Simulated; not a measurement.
# Cu2Pd: one candidate structure, part 3 of 3

Aim: relax Cu2Pd from this start, tetragonal zirconia type (P4_2/nmc, No. 137), and see where it ends.

DFT PBE, scalar-relativistic, plane waves, PAW. Earlier steps stand in the parts before.

## Step 4: The relaxation

File input.yaml:

```yaml
crystal:
  lattice:
    - [-2.109269437, 2.109269437, 2.7109671596]
    - [2.109269437, -2.109269437, 2.7109671596]
    - [2.109269437, 2.109269437, -2.7109671596]
  atoms:
    - { symbol: Cu, position: [0.75, 0.25, 0.5] }
    - { symbol: Cu, position: [0.25, 0.75, 0.5] }
    - { symbol: Pd, position: [0.0, 0.0, 0.0] }
basis:
  ecutwfc: 420
kpoints:
  mp_grid: { grid: [16, 16, 16] }
hamiltonian:
  xc: pbe
scf:
  occupations: { method: gaussian, width: 0.1 }
output:
  forces: true
  stress: true
  eigenvalues: true
relax:
  adjacent_minimum: "off"
  f_tol: 0.01
  max_steps: 80
  cell: { stress_tol: 0.05 }
```

On the command line:

```console
dft run input.yaml --threads 1 --pin off --max-ram 2560MiB --backend cpu --events-out ev --progress --plain --runs-dir out
```

Standard output:

```text
Warning: RAYON_NUM_THREADS=1 ignored (pool sized by the plan → 1); use --threads N
Engine: dft, aarch64-unknown-linux-gnu
Pseudopotentials: kind: paw
Pseudopotential: Cu, paw, valence charge 19, recommended cutoff 420 eV (normal), Cu.paw
Pseudopotential: Pd, paw, valence charge 18, recommended cutoff 420 eV (normal), Pd.paw
Functional definition: PBE
  parameter kappa = 0.804
  parameter beta = 0.06672455060314922
  exchange = pbe_x(kappa = kappa, mu = beta*pi^2/3)
  correlation = pbe_c(beta = beta)
Crystal: 3 atoms, lattice volume = 48.245 Å³
Basis set: ecut = 420 eV, 941 PW (Γ), exchange–correlation on 54×54×54 points (8 copies of the dense FFT grid, shifted against one another)
Bands: 34, of which v1, the nominal top of the filled ones, is band 28 counted from 1 (27 counted from 0)
Symmetry: 16 space group operations
Space group: I4/mmm (ITA 139), of the structure as read, at distance tolerance 3.6e-5 Å
k-points: 349 of 4096
Non-local potential: Cu, projectors of the file, l = 0: 3, l = 1: 2, l = 2: 3, l = 3: 1
Non-local potential: Pd, projectors of the file, l = 0: 2, l = 1: 2, l = 2: 2, l = 3: 1
PAW form: soft (Blöchl's): semilocal exchange-correlation on the pseudo side does not see the compensation charge
PAW one-centre angular grid: Cu, 590 points (default); XC on 64 Gauss nodes
PAW one-centre angular grid: Pd, 590 points (default); XC on 64 Gauss nodes
Initial density: superposition of atomic densities (neutral atoms: chi_scale 0, normalization atom), corrected by the library's trained network
Initial wavefunctions: pseudopotential atomic-orbital guess
Functional: x = pbe(κ = 0.804, μ = 0.2195149727645171), c = pbe(β = 0.06672455060314922)
SCF iter   1: F=—  HF=-20222.240090 eV  |F-HF|=—  |Δ(HF+E_count)|=         —  Δρ=2.42e-3  dr2=1.51e-3  ethr=1.77e-3  ⟨swp⟩=5.8  Hψ=46716  notcnv=0  defer=48
preconditioner: auto → LDOS  [metal: Δε(μ)=0.008 eV  Ē_g=8.735 eV  σ=0.100 eV  W_gap=0.04  n_scr=14 (ndim 8)  ℏωp=30.2 eV  f_vac=0.070  D(μ)=1.31/eV (n_scr^D=12)  β→1.0]
SCF iter   2: F=—  HF=-20222.240668 eV  |F-HF|=—  |Δ(HF+E_count)|=   5.78e-4  Δρ=1.56e-3  dr2=6.56e-4  ethr=2.69e-6  ⟨swp⟩=2.1  Hψ=21426  notcnv=0  defer=48
SCF iter   3: F=—  HF=-20222.240823 eV  |F-HF|=—  |Δ(HF+E_count)|=   1.55e-4  Δρ=2.18e-3  dr2=1.30e-3  ethr=1.17e-6  ⟨swp⟩=2.0  Hψ=21183  notcnv=0  defer=49
SCF iter   4: F=—  HF=-20222.240520 eV  |F-HF|=—  |Δ(HF+E_count)|=   3.03e-4  Δρ=1.61e-4  dr2=8.93e-6  ethr=1.17e-6  ⟨swp⟩=2.0  Hψ=16755  notcnv=0  defer=48
SCF iter   5: F=—  HF=-20222.240520 eV  |F-HF|=—  |Δ(HF+E_count)|=   2.60e-7  Δρ=2.66e-5  dr2=2.96e-7  ethr=1.60e-8  ⟨swp⟩=2.0  Hψ=16816  notcnv=0  defer=48
SCF iter   6: F=-20222.240520 eV  HF=-20222.240520 eV  |F-HF|=3.42e-9  |Δ(HF+E_count)|=   1.89e-8  Δρ=5.28e-6  dr2=8.68e-9  ethr=1.79e-10  ⟨swp⟩=7.2  Hψ=48521  notcnv=0
SCF 1 converged in 6 iterations: F = -20222.240520 eV  dr2 = 8.68e-9
relax step   1: F+E_penalty+E_count = -20222.24052027 eV  Δ(F+E_penalty+E_count) = +0.000e0 eV  max|allowed force component| = 2.313e-17 eV/Å  Δτ_max = 0.0000 Å  P = +0.226 GPa  Ω = 48.245 Å³  (6 SCF iters, dr2 threshold 1.00e-7 eV, accepted)
Crystal: 3 atoms, lattice volume = 48.327 Å³
Initial density: handed on by an earlier stage of this run
Initial wavefunctions: those handed on with the density
iter 1 solved again at ethr=1.10e-7 eV; its pass at ethr=3.10e-3 eV (dr2=6.19e-5 eV) is discarded
SCF iter   1: F=—  HF=-20222.240698 eV  |F-HF|=—  |Δ(HF+E_count)|=         —  Δρ=3.61e-4  dr2=5.23e-5  ethr=1.10e-7  ⟨swp⟩=3.0  Hψ=51437  notcnv=0
preconditioner: auto → LDOS  [metal: Δε(μ)=0.005 eV  Ē_g=8.719 eV  σ=0.100 eV  W_gap=0.03  n_scr=14 (ndim 8)  ℏωp=30.2 eV  f_vac=0.069  D(μ)=1.31/eV (n_scr^D=12)  β→1.0]
SCF iter   2: F=—  HF=-20222.240727 eV  |F-HF|=—  |Δ(HF+E_count)|=   2.89e-5  Δρ=7.94e-4  dr2=1.83e-4  ethr=9.33e-8  ⟨swp⟩=2.0  Hψ=21660  notcnv=0
SCF iter   3: F=—  HF=-20222.240687 eV  |F-HF|=—  |Δ(HF+E_count)|=   3.98e-5  Δρ=2.10e-4  dr2=1.26e-5  ethr=9.33e-8  ⟨swp⟩=2.0  Hψ=21652  notcnv=0
SCF iter   4: F=-20222.240684 eV  HF=-20222.240684 eV  |F-HF|=3.04e-7  |Δ(HF+E_count)|=   3.00e-6  Δρ=2.72e-5  dr2=2.56e-7  ethr=5.02e-10  ⟨swp⟩=3.5  Hψ=49134  notcnv=0
SCF 2 converged in 4 iterations: F = -20222.240684 eV  dr2 = 2.56e-7
relax step   2: F+E_penalty+E_count = -20222.24068363 eV  Δ(F+E_penalty+E_count) = -1.634e-4 eV  max|allowed force component| = 5.551e-17 eV/Å  Δτ_max = 0.0000 Å  P = +0.040 GPa  Ω = 48.327 Å³  energy of the carried Pulay correction = -4.548e-5 eV  (4 SCF iters, dr2 threshold 2.81e-7 eV, accepted)
Crystal: 3 atoms, lattice volume = 48.399 Å³
Basis set: ecut = 420 eV, 953 PW (Γ), exchange–correlation on 54×54×54 points (8 copies of the dense FFT grid, shifted against one another)
iter 1 solved again at ethr=2.49e-7 eV; its pass at ethr=3.10e-3 eV (dr2=1.40e-4 eV) is discarded
SCF iter   1: F=—  HF=-20222.241136 eV  |F-HF|=—  |Δ(HF+E_count)|=         —  Δρ=6.84e-4  dr2=1.50e-4  ethr=2.49e-7  ⟨swp⟩=2.3  Hψ=62819  notcnv=0
preconditioner: auto → LDOS  [metal: Δε(μ)=0.005 eV  Ē_g=8.702 eV  σ=0.100 eV  W_gap=0.03  n_scr=14 (ndim 8)  ℏωp=30.2 eV  f_vac=0.069  D(μ)=1.32/eV (n_scr^D=12)  β→1.0]
SCF iter   2: F=—  HF=-20222.241127 eV  |F-HF|=—  |Δ(HF+E_count)|=   8.59e-6  Δρ=6.96e-4  dr2=1.49e-4  ethr=2.49e-7  ⟨swp⟩=2.0  Hψ=19057  notcnv=0
SCF iter   3: F=—  HF=-20222.241109 eV  |F-HF|=—  |Δ(HF+E_count)|=   1.84e-5  Δρ=5.33e-4  dr2=7.89e-5  ethr=2.49e-7  ⟨swp⟩=2.2  Hψ=19689  notcnv=0
SCF iter   4: F=—  HF=-20222.241089 eV  |F-HF|=—  |Δ(HF+E_count)|=   2.00e-5  Δρ=1.81e-4  dr2=9.60e-6  ethr=1.41e-7  ⟨swp⟩=2.7  Hψ=16349  notcnv=0
SCF iter   5: F=—  HF=-20222.241086 eV  |F-HF|=—  |Δ(HF+E_count)|=   2.91e-6  Δρ=2.80e-5  dr2=2.21e-7  ethr=1.71e-8  ⟨swp⟩=2.1  Hψ=16057  notcnv=0
SCF iter   6: F=-20222.241086 eV  HF=-20222.241086 eV  |F-HF|=8.08e-10  |Δ(HF+E_count)|=   3.25e-8  Δρ=2.44e-6  dr2=2.30e-9  ethr=1.11e-10  ⟨swp⟩=4.1  Hψ=40677  notcnv=0
SCF 3 converged in 6 iterations: F = -20222.241086 eV  dr2 = 2.30e-9
relax step   3: F+E_penalty+E_count = -20222.24108584 eV  Δ(F+E_penalty+E_count) = -4.022e-4 eV  max|allowed force component| = 1.388e-17 eV/Å  Δτ_max = 0.0000 Å  P = -0.145 GPa  Ω = 48.399 Å³  energy of the carried Pulay correction = -9.012e-5 eV  (6 SCF iters, dr2 threshold 6.20e-8 eV, accepted)
Crystal: 3 atoms, lattice volume = 48.367 Å³
Basis set: ecut = 420 eV, 937 PW (Γ), exchange–correlation on 54×54×54 points (8 copies of the dense FFT grid, shifted against one another)
iter 1 solved again at ethr=3.10e-7 eV; its pass at ethr=3.10e-3 eV (dr2=1.74e-4 eV) is discarded
SCF iter   1: F=—  HF=-20222.241339 eV  |F-HF|=—  |Δ(HF+E_count)|=         —  Δρ=6.71e-4  dr2=1.47e-4  ethr=3.10e-7  ⟨swp⟩=2.3  Hψ=63076  notcnv=0
preconditioner: auto → LDOS  [metal: Δε(μ)=0.002 eV  Ē_g=8.699 eV  σ=0.100 eV  W_gap=0.01  n_scr=14 (ndim 8)  ℏωp=30.2 eV  f_vac=0.069  D(μ)=1.33/eV (n_scr^D=12)  β→1.0]
SCF iter   2: F=—  HF=-20222.241313 eV  |F-HF|=—  |Δ(HF+E_count)|=   2.63e-5  Δρ=5.75e-4  dr2=8.96e-5  ethr=2.63e-7  ⟨swp⟩=2.0  Hψ=18500  notcnv=0
SCF iter   3: F=—  HF=-20222.241308 eV  |F-HF|=—  |Δ(HF+E_count)|=   4.95e-6  Δρ=5.26e-4  dr2=7.56e-5  ethr=1.60e-7  ⟨swp⟩=2.0  Hψ=20603  notcnv=0
SCF iter   4: F=—  HF=-20222.241292 eV  |F-HF|=—  |Δ(HF+E_count)|=   1.59e-5  Δρ=1.87e-4  dr2=9.42e-6  ethr=1.35e-7  ⟨swp⟩=2.8  Hψ=16939  notcnv=0
SCF iter   5: F=—  HF=-20222.241290 eV  |F-HF|=—  |Δ(HF+E_count)|=   2.11e-6  Δρ=4.24e-5  dr2=5.05e-7  ethr=1.68e-8  ⟨swp⟩=2.4  Hψ=17666  notcnv=0
SCF iter   6: F=-20222.241290 eV  HF=-20222.241290 eV  |F-HF|=3.72e-9  |Δ(HF+E_count)|=   1.12e-7  Δρ=3.23e-6  dr2=2.75e-9  ethr=2.77e-10  ⟨swp⟩=4.2  Hψ=42704  notcnv=0
SCF 4 converged in 6 iterations: F = -20222.241290 eV  dr2 = 2.75e-9
relax step   4: F+E_penalty+E_count = -20222.24128994 eV  Δ(F+E_penalty+E_count) = -2.041e-4 eV  max|allowed force component| = 1.388e-17 eV/Å  Δτ_max = 0.0000 Å  P = -0.106 GPa  Ω = 48.367 Å³  energy of the carried Pulay correction = -7.888e-5 eV  (6 SCF iters, dr2 threshold 1.55e-7 eV, accepted)
Crystal: 3 atoms, lattice volume = 48.317 Å³
iter 1 solved again at ethr=3.03e-8 eV; its pass at ethr=3.10e-3 eV (dr2=1.69e-5 eV) is discarded
SCF iter   1: F=—  HF=-20222.241339 eV  |F-HF|=—  |Δ(HF+E_count)|=         —  Δρ=2.11e-4  dr2=1.89e-5  ethr=3.03e-8  ⟨swp⟩=2.0  Hψ=50212  notcnv=0
preconditioner: auto → LDOS  [metal: Δε(μ)=0.002 eV  Ē_g=8.705 eV  σ=0.100 eV  W_gap=0.01  n_scr=14 (ndim 8)  ℏωp=30.2 eV  f_vac=0.069  D(μ)=1.32/eV (n_scr^D=12)  β→1.0]
SCF iter   2: F=—  HF=-20222.241350 eV  |F-HF|=—  |Δ(HF+E_count)|=   1.06e-5  Δρ=5.05e-4  dr2=7.30e-5  ethr=3.03e-8  ⟨swp⟩=2.0  Hψ=21661  notcnv=0
SCF iter   3: F=—  HF=-20222.241334 eV  |F-HF|=—  |Δ(HF+E_count)|=   1.63e-5  Δρ=9.56e-5  dr2=2.68e-6  ethr=3.03e-8  ⟨swp⟩=2.0  Hψ=21656  notcnv=0
SCF iter   4: F=—  HF=-20222.241333 eV  |F-HF|=—  |Δ(HF+E_count)|=   6.37e-7  Δρ=1.03e-5  dr2=4.62e-8  ethr=4.78e-9  ⟨swp⟩=2.0  Hψ=15739  notcnv=0
SCF iter   5: F=-20222.241333 eV  HF=-20222.241333 eV  |F-HF|=6.59e-9  |Δ(HF+E_count)|=   8.36e-9  Δρ=5.79e-6  dr2=9.60e-9  ethr=5.16e-11  ⟨swp⟩=4.1  Hψ=40274  notcnv=0
SCF 5 converged in 5 iterations: F = -20222.241333 eV  dr2 = 9.60e-9
relax step   5: F+E_penalty+E_count = -20222.24133315 eV  Δ(F+E_penalty+E_count) = -4.321e-5 eV  max|allowed force component| = 5.551e-17 eV/Å  Δτ_max = 0.0000 Å  P = +0.002 GPa  Ω = 48.317 Å³  energy of the carried Pulay correction = -5.199e-5 eV  (5 SCF iters, dr2 threshold 2.89e-8 eV, accepted)
Initial wavefunctions: pseudopotential atomic-orbital guess (no wavefunctions were taken with the density)
iter 1 solved again at ethr=5.14e-8 eV; its pass at ethr=3.10e-3 eV (dr2=2.88e-5 eV) is discarded
SCF iter   1: F=—  HF=-20222.240882 eV  |F-HF|=—  |Δ(HF+E_count)|=         —  Δρ=3.48e-4  dr2=1.33e-6  ethr=5.14e-8  ⟨swp⟩=3.1  Hψ=73881  notcnv=0
preconditioner: auto → LDOS  [metal: Δε(μ)=0.013 eV  Ē_g=8.703 eV  σ=0.100 eV  W_gap=0.07  n_scr=14 (ndim 8)  ℏωp=30.2 eV  f_vac=0.069  D(μ)=1.32/eV (n_scr^D=12)  β→1.0]
SCF iter   2: F=—  HF=-20222.241358 eV  |F-HF|=—  |Δ(HF+E_count)|=   4.76e-4  Δρ=3.18e-5  dr2=3.11e-7  ethr=2.38e-9  ⟨swp⟩=2.0  Hψ=17171  notcnv=0
SCF iter   3: F=—  HF=-20222.241358 eV  |F-HF|=—  |Δ(HF+E_count)|=   1.50e-7  Δρ=6.11e-5  dr2=1.01e-6  ethr=5.55e-10  ⟨swp⟩=2.0  Hψ=21662  notcnv=0  recentre
SCF iter   4: F=—  HF=-20222.241358 eV  |F-HF|=—  |Δ(HF+E_count)|=   2.33e-7  Δρ=2.83e-6  dr2=2.32e-9  ethr=5.55e-10  ⟨swp⟩=2.0  Hψ=20597  notcnv=0
SCF iter   5: F=—  HF=-20222.241358 eV  |F-HF|=—  |Δ(HF+E_count)|=   1.35e-8  Δρ=5.41e-7  dr2=1.73e-10  ethr=4.14e-12  ⟨swp⟩=2.0  Hψ=16776  notcnv=0
SCF iter   6: F=-20222.241358 eV  HF=-20222.241358 eV  |F-HF|=3.64e-12  |Δ(HF+E_count)|=  1.09e-11  Δρ=2.59e-7  dr2=2.03e-11  ethr=1.00e-12  ⟨swp⟩=5.8  Hψ=52101  notcnv=0
SCF 6 converged in 6 iterations: F = -20222.241358 eV  dr2 = 2.03e-11
relax step   6: F+E_penalty+E_count = -20222.24135786 eV  Δ(F+E_penalty+E_count) = -2.471e-5 eV  max|allowed force component| = 7.864e-17 eV/Å  Δτ_max = 0.0000 Å  P = +0.001 GPa  Ω = 48.317 Å³  stress off target by 8.01e-3 GPa  SCF on the basis re-selected at this cell (its energy is not comparable with the rows above)  (6 SCF iters)
basis re-selected at this cell: Δ(F+E_penalty+E_count) = -2.471e-5 eV, ΔP = -0.002 GPa vs the last step (what re-selecting the basis moved, of the pressure what is left beyond the Pulay correction that the steps carried, after the strain that the cell walked since its last selection, with what the two solves' SCF thresholds leave and, on support functions, any second-order correction that the steps lacked; it is no measure of the basis error at this ecutwfc). This SCF's stress stands 8.01e-3 GPa from its target on what of the cell is left free (relax.cell.stress_tol is 5.00e-2 GPa) and its largest allowed force component is 7.86e-17 eV/Å (relax.f_tol is 1.00e-2 eV/Å): within both
SCF converged after 6 iterations
Free energy (F): -20222.241358 eV
Harris-Foulkes:  -20222.241358 eV  (|F-HF|=3.64e-12)
Internal energy: -20222.234740 eV  (E = F + TS)
E sigma→0 (E₀):  -20222.238049 eV
Entropy (-TS):   -0.006618 eV (-2.206 meV/atom)
Fermi energy:    13.170550 eV
--- Per-component energies (eV) ---
  E_band       = -1086.295757
  E_kinetic    = 1113.733793
  E_local      = -11676.546965  (includes V_loc(G=0)·N_el)
  E_nonlocal   = 1003.465236
  E_hartree    = 5078.718456
  E_xc         = -345.253279
  E_vxc        = -439.248838  (∫ρ·V_xc dr)
  E_paw        = -7082.488517  (= ΣΔE_a)
  E_vpaw       = -1245.136146  (= ΣTr[D̂ρ^β])
  E_aug_tail   = 0.000792  (compensation charges beyond the density's cutoff)
  E_ewald      = -8313.864256
  E_smearing   = -0.006618  (= −TS)
  E_closure    = -0.000000  (closes the sum)
  Σ components = -20222.241358   (vs F -20222.241358, Δ=0.00e0)
--- Forces (eV/Å), atoms counted from 1 ---
  atom   1  Cu     0.00000000     0.00000000    -0.00000000
  atom   2  Cu    -0.00000000    -0.00000000     0.00000000
  atom   3  Pd     0.00000000     0.00000000    -0.00000000
  max |Σ_I F_I| component: 1.39e-17 eV/Å
--- Stress (GPa, compression-positive) ---
       -0.003168      -0.000000      -0.000000
       -0.000000      -0.003168      -0.000000
       -0.000000       0.000000       0.008006
  P = ⅓ Tr σ = 0.0006 GPa (0.006 kbar)
--- Band table (eV; the first three rows and the last of 349) ---
  k-point 0: bands = ["-98.7348", "-98.7316", "-70.9192", "-56.1657", "-56.1334", "-56.1016", "-56.1016", "-56.0977", "-56.0977", "-36.6810", "-36.6810", "-36.6379", "6.1528", "9.2704", "9.5143", "9.5902", "9.8422", "9.8422", "10.3741", "10.3741", "10.6869", "11.7677", "11.8798", "11.8798", "11.9436", "12.0064", "12.0276", "12.3697", "20.9058", "21.3246", "22.1421", "22.1421", "22.3064", "22.3064"]
  k-point 1: bands = ["-98.7347", "-98.7317", "-70.9192", "-56.1657", "-56.1334", "-56.1016", "-56.1013", "-56.0980", "-56.0977", "-36.6812", "-36.6810", "-36.6379", "6.2229", "9.2830", "9.5270", "9.5799", "9.8038", "9.8328", "10.3580", "10.4198", "10.7343", "11.7113", "11.8587", "11.8718", "11.9878", "12.0135", "12.0170", "12.3580", "20.3136", "21.0139", "21.2865", "21.7450", "22.6186", "22.6766"]
  k-point 2: bands = ["-98.7347", "-98.7317", "-70.9192", "-56.1658", "-56.1333", "-56.1017", "-56.1005", "-56.0988", "-56.0976", "-36.6815", "-36.6811", "-36.6380", "6.4312", "9.3103", "9.5567", "9.5704", "9.6933", "9.8113", "10.3176", "10.5452", "10.8648", "11.6196", "11.8461", "11.8531", "11.9387", "11.9796", "12.0994", "12.3289", "19.3312", "20.1723", "20.4631", "20.6102", "22.4409", "23.1389"]
  k-point 348: bands = ["-98.7340", "-98.7323", "-70.9191", "-56.1667", "-56.1323", "-56.1047", "-56.1047", "-56.0948", "-56.0948", "-36.6822", "-36.6822", "-36.6412", "8.5690", "9.4017", "9.9971", "10.0847", "10.0847", "10.1859", "10.7141", "10.9441", "10.9441", "11.0738", "11.3746", "11.4647", "11.7188", "12.3514", "12.3514", "13.7077", "14.0518", "14.5592", "14.5592", "18.3349", "20.1960", "29.1401"]
--- Relaxed structure (5 steps of the walk, 5 accepted, 1 SCFs on fresh bases) ---
  F+E_penalty+E_count = -20222.24135786 eV   max|allowed force component| = 7.864e-17 eV/Å   (the final SCF, on the basis selected at the relaxed cell)
  cell:  # Å, volume = 48.3167 Å³
    - [-2.1265803214606867, 2.1265803214606867, 2.6709977632366333]
    - [2.1265803214606867, -2.1265803214606867, 2.6709977632366333]
    - [2.1265803214606867, 2.1265803214606867, -2.6709977632366333]
  atoms:
    - { symbol: Cu, position: [0.75, 0.25000000000000006, 0.5] }
    - { symbol: Cu, position: [0.25000000000000006, 0.75, 0.5] }
    - { symbol: Pd, position: [2.458122245131838e-34, 5.083178105090506e-35, 2.996040960517942e-34] }
```

Wall time 3.2 min (1 thread of Arm Neoverse V1, shared host); peak memory 0.67 GiB.

Relaxation path:

```csv
step,energy from step 1 (eV/cell),largest force component (eV/Å),pressure (GPa),volume (Å³)
1,0.0000,0.0000,0.23,48.24
2,-0.0002,0.0000,0.04,48.33
3,-0.0006,0.0000,-0.14,48.40
4,-0.0008,0.0000,-0.11,48.37
5,-0.0008,0.0000,0.00,48.32
6,-0.0008,0.0000,0.00,48.32
```

Step 1 is the start. Step 6 repeats the geometry before it on a plane-wave basis chosen anew for that cell, so its energy need not be comparable with the rows above.

Lengths and angles in the start's conventional setting:

|  | before | after | change |
| --- | --- | --- | --- |
| a (Å) | 4.219 | 4.253 | +0.8 % |
| b (Å) | 4.219 | 4.253 | +0.8 % |
| c (Å) | 5.422 | 5.342 | -1.5 % |
| volume (Å³/atom) | 16.08 | 16.11 | +0.1 % |
| shortest distance (Å) | 2.507 | 2.511 | +0.2 % |
| space group (0.01 Å) | I4/mmm | I4/mmm | same |

The run keeps the 16 symmetry operations of the start, so it could not have lowered the symmetry.

## Step 5: Changing settings: ecutrho_ratio 9

File input.yaml:

```yaml
crystal:
  lattice:
    - [-2.1265803215, 2.1265803215, 2.6709977632]
    - [2.1265803215, -2.1265803215, 2.6709977632]
    - [2.1265803215, 2.1265803215, -2.6709977632]
  atoms:
    - { symbol: Cu, position: [0.75, 0.25, 0.5] }
    - { symbol: Cu, position: [0.25, 0.75, 0.5] }
    - { symbol: Pd, position: [0.0, 0.0, 0.0] }
basis:
  ecutwfc: 420
  ecutrho_ratio: 9
kpoints:
  mp_grid: { grid: [16, 16, 16] }
hamiltonian:
  xc: pbe
scf:
  occupations: { method: gaussian, width: 0.1 }
output:
  forces: true
  eigenvalues: true
  stress: true
```

On the command line:

```console
dft run input.yaml --threads 1 --pin off --max-ram 2560MiB --backend cpu --events-out ev --progress --plain --runs-dir out
```

Standard output (excerpt; [...] marks lines left out):

```text
Warning: RAYON_NUM_THREADS=1 ignored (pool sized by the plan → 1); use --threads N
[...]
[... 4 set-up lines as earlier in the session ...]
[...]
Crystal: 3 atoms, lattice volume = 48.317 Å³
[...]
Fermi energy:    13.170596 eV
[...]
--- Forces (eV/Å), atoms counted from 1 ---
  atom   1  Cu     0.00000000    -0.00000000     0.00000000
  atom   2  Cu     0.00000000    -0.00000000     0.00000000
  atom   3  Pd    -0.00000000     0.00000000     0.00000000
[...]
--- Stress (GPa, compression-positive) ---
       -0.003249       0.000000      -0.000000
        0.000000      -0.003249      -0.000000
        0.000000      -0.000000       0.007938
  P = ⅓ Tr σ = 0.0005 GPa (0.005 kbar)
--- Band table (eV; the first three rows and the last of 349) ---
[...]
```

It took 28 s on 1 thread of Arm Neoverse V1, shared host; peak memory 0.71 GiB.

| run | ending | energy change | pressure (GPa) | gap (eV) | force (eV/Å) | cycles | time |
| --- | --- | --- | --- | --- | --- | --- | --- |
| step 4 | converged | 0 | 0.0 | 0.00 | 0.00 | - | 3.2 min |
| variant | converged | 0.0 meV/atom | 0.0 | 0.00 | 0.00 | 6 | 28 s |

Changing the numerical grids hardly moves the energy: 0.0 meV/atom.

## Step 6: Results

The summary covers parts 1 to 3. Changes of volume or cell count from the first structure of part 1.

Formation energies count from the elements, computed with the same settings in runs not shown here.

```
                          quantity                                                                      value
               cell (conventional)  a = 4.253 Å, b = 4.253 Å, c = 5.342 Å, α = 90.00°, β = 90.00°, γ = 90.00°
                       space group                                                           I4/mmm (No. 139)
                            volume                                                              16.11 Å³/atom
                   gap on the mesh                                                               none (metal)
formation energy from the elements                                                             +0.321 eV/atom
```

What this shows: The structure ended in another space group than at the start: P4_2/nmc to I4/mmm. The formation energy of +0.32 eV/atom is positive, so the elements lie lower than this structure; another structure of the compound can lie lower.
